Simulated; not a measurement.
From input file to script: C2H4F2Se, SMILES CC(F)(F)[SeH] in the program.

```yaml
crystal:
  periodic: [false, false, false]
  atoms:
    - { symbol: C, position_ang: [-0.4752, -0.8246, -0.2489] }
    - { symbol: C, position_ang: [0.5734, 0.2693, -0.2618] }
    - { symbol: F, position_ang: [0.9777, 0.4888, -1.5702] }
    - { symbol: F, position_ang: [1.7153, -0.1567, 0.5016] }
    - { symbol: Se, position_ang: [-0.089, 1.943, 0.4537] }
    - { symbol: H, position_ang: [-0.8698, -0.957, 0.7754] }
    - { symbol: H, position_ang: [-0.1111, -1.7259, -0.6868] }
    - { symbol: H, position_ang: [-1.3448, -0.4156, -0.879] }
    - { symbol: H, position_ang: [-0.288, 1.3324, 1.8989] }
basis:
  gaussian:
    orbitals: def2-SVP
    point_charges: [{ charge: 0.5, position_ang: [0.0, 0.0, 6.9] }]
hamiltonian:
  xc: b3lyp
output:
  forces: true
```

Launched from the shell:
```console
$ dft run input.yaml --threads 1 --pin off --max-ram 4096MiB --backend cpu --events-out ev --progress --plain --runs-dir out
Engine: dft, aarch64-unknown-linux-gnu
Functional definition: B3LYP
  parameter a0 = 0.2
  parameter ax = 0.72
  parameter ac = 0.81
  exchange = (1 - a0 - ax)*slater_x + ax*b88_x + a0*exact_x
  correlation = (1 - ac)*vwn_rpa_c + ac*lyp_c
1065 factors; integrals over basis functions are off by at most 1.1e-3 eV
mean field evaluation 1: about -72904.9148 eV, gradient 4.6e1 eV
mean field evaluation 2: about -72903.0101 eV, gradient 5.5e1 eV
mean field evaluation 4: about -72909.1688 eV, gradient 2.4e0 eV
mean field evaluation 8: about -72909.3003 eV, gradient 2.8e-1 eV
mean field evaluation 16: about -72909.3004 eV, gradient 6.9e-5 eV
mean field -72909.30042267 eV, -2679.3673708345 hartree, gradient 6.9e-5 eV, S^2 0.000000; 0 other end points of the search recorded, 0 dependent functions left out
the calculation of the forces begins
reference -72909.30062015 eV, -2679.3673780917 hartree; 34, 34 occupied and 74, 74 virtual orbitals, 1065 factors
Total energy: -72909.30062015 eV, -2679.3673780917 hartree
Atom 0 at    -0.475200    -0.824600    -0.248900 Å, force    -1.596016     2.022416    -0.250035 eV/Å
Atom 1 at     0.573400     0.269300    -0.261800 Å, force     1.522599    -1.469659    -0.028321 eV/Å
Atom 2 at     0.977700     0.488800    -1.570200 Å, force    -0.110831    -0.047432     1.411192 eV/Å
Atom 3 at     1.715300    -0.156700     0.501600 Å, force    -1.583843     0.622992    -1.377253 eV/Å
Atom 4 at    -0.089000     1.943000     0.453700 Å, force    -0.215762     0.241694     1.733238 eV/Å
Atom 5 at    -0.869800    -0.957000     0.775400 Å, force     0.226750    -0.232127    -0.246839 eV/Å
Atom 6 at    -0.111100    -1.725900    -0.686800 Å, force     0.496947    -1.076266    -0.342147 eV/Å
Atom 7 at    -1.344800    -0.415600    -0.879000 Å, force     1.022050    -0.726812     0.716053 eV/Å
Atom 8 at    -0.288000     1.332400     1.898900 Å, force     0.227071     0.666215    -1.626312 eV/Å
Dipole moment:    -0.417541    -0.143919     0.085167 e Å
```

The script, `deck_c2h4f2se.py`:
```python
import dft
import numpy as np

deck = {
    "crystal": {
        "periodic": [False, False, False],
        "atoms": [
            {"symbol": "C", "position_ang": [-0.4752, -0.8246, -0.2489]},
            {"symbol": "C", "position_ang": [0.5734, 0.2693, -0.2618]},
            {"symbol": "F", "position_ang": [0.9777, 0.4888, -1.5702]},
            {"symbol": "F", "position_ang": [1.7153, -0.1567, 0.5016]},
            {"symbol": "Se", "position_ang": [-0.089, 1.943, 0.4537]},
            {"symbol": "H", "position_ang": [-0.8698, -0.957, 0.7754]},
            {"symbol": "H", "position_ang": [-0.1111, -1.7259, -0.6868]},
            {"symbol": "H", "position_ang": [-1.3448, -0.4156, -0.879]},
            {"symbol": "H", "position_ang": [-0.288, 1.3324, 1.8989]},
        ],
    },
    "basis": {
        "gaussian": {
            "orbitals": "def2-SVP",
            "point_charges": [{"charge": 0.5, "position_ang": [0.0, 0.0, 6.9]}],
        },
    },
    "hamiltonian": {"xc": "b3lyp"},
    "output": {"forces": True},
}
session = dft.Session.from_dict(deck)
report = session.plan(threads=1).execute().report

print("reference energy %16.6f eV" % report["reference_energy_ev"])
print("total energy     %16.6f eV" % report["free_energy_ev"])
print("occupied orbitals outside the frozen core (up, down):", report["n_occupied"], " frozen:", report["n_frozen"], " virtual:", report["n_virtual"])
symbols = ["C", "C", "F", "F", "Se", "H", "H", "H", "H"]
state = report["mean_field"]["state"]
print(f"mean field: {state['energy']['hartree']:.7f} Ha, <S^2> = {abs(state['spin_squared']):.4f}, stability: {state.get('stability', {}).get('kind')}")

print("forces (eV/A)")
for symbol, f in zip(symbols, report["forces_ev_ang"]):
    print(f"  {symbol:2s} {f[0]:9.4f} {f[1]:9.4f} {f[2]:9.4f}")
charges = report["charge_distribution"]
dipole = np.array(charges["dipole_moment_e_ang"]) * 4.803205
print("dipole (D): {:.3f} {:.3f} {:.3f}, length {:.3f}".format(*dipole, np.linalg.norm(dipole)))
print("atom  Mulliken   Lowdin")
for symbol, m, l in zip(symbols, charges["mulliken_charges_e"], charges["lowdin_charges_e"]):
    print(f"{symbol:4s} {m:9.3f} {l:8.3f}")
```

```console
$ python deck_c2h4f2se.py
reference energy    -72909.300620 eV
total energy        -72909.300620 eV
occupied orbitals outside the frozen core (up, down): [34, 34]  frozen: 0  virtual: [74, 74]
mean field: -2679.3673781 Ha, <S^2> = 0.0000, stability: minimum
forces (eV/A)
  C    -1.5960    2.0224   -0.2500
  C     1.5226   -1.4697   -0.0283
  F    -0.1108   -0.0474    1.4112
  F    -1.5838    0.6230   -1.3773
  Se   -0.2158    0.2417    1.7332
  H     0.2268   -0.2321   -0.2468
  H     0.4969   -1.0763   -0.3421
  H     1.0220   -0.7268    0.7161
  H     0.2271    0.6662   -1.6263
dipole (D): -2.006 -0.691 0.409, length 2.160
atom  Mulliken   Lowdin
C        0.043   -0.019
C        0.261   -0.242
F       -0.214    0.062
F       -0.257   -0.009
Se       0.021    0.176
H        0.021    0.007
H        0.046    0.002
H        0.056    0.029
H        0.022   -0.006
```

Reading the output:
- The settings weren't tested for convergence.
- The geometry is a force-field or estimated start, not a minimum of this method, and the basis set is short of its limit.
- The Löwdin charges here are taken after orthogonalising the functions within each atom; they differ from plain Löwdin charges, and their signs can be unphysical.
- b3lyp holds the VWN-RPA fit, as in Gaussian; the form of ORCA and Turbomole is b3lyp5.
- Finished in 5.9 s on 1 thread of Arm Neoverse V1 (shared host), peak memory 0.29 GiB.

(Lines on the test bed's own set-up are left out of the output.)
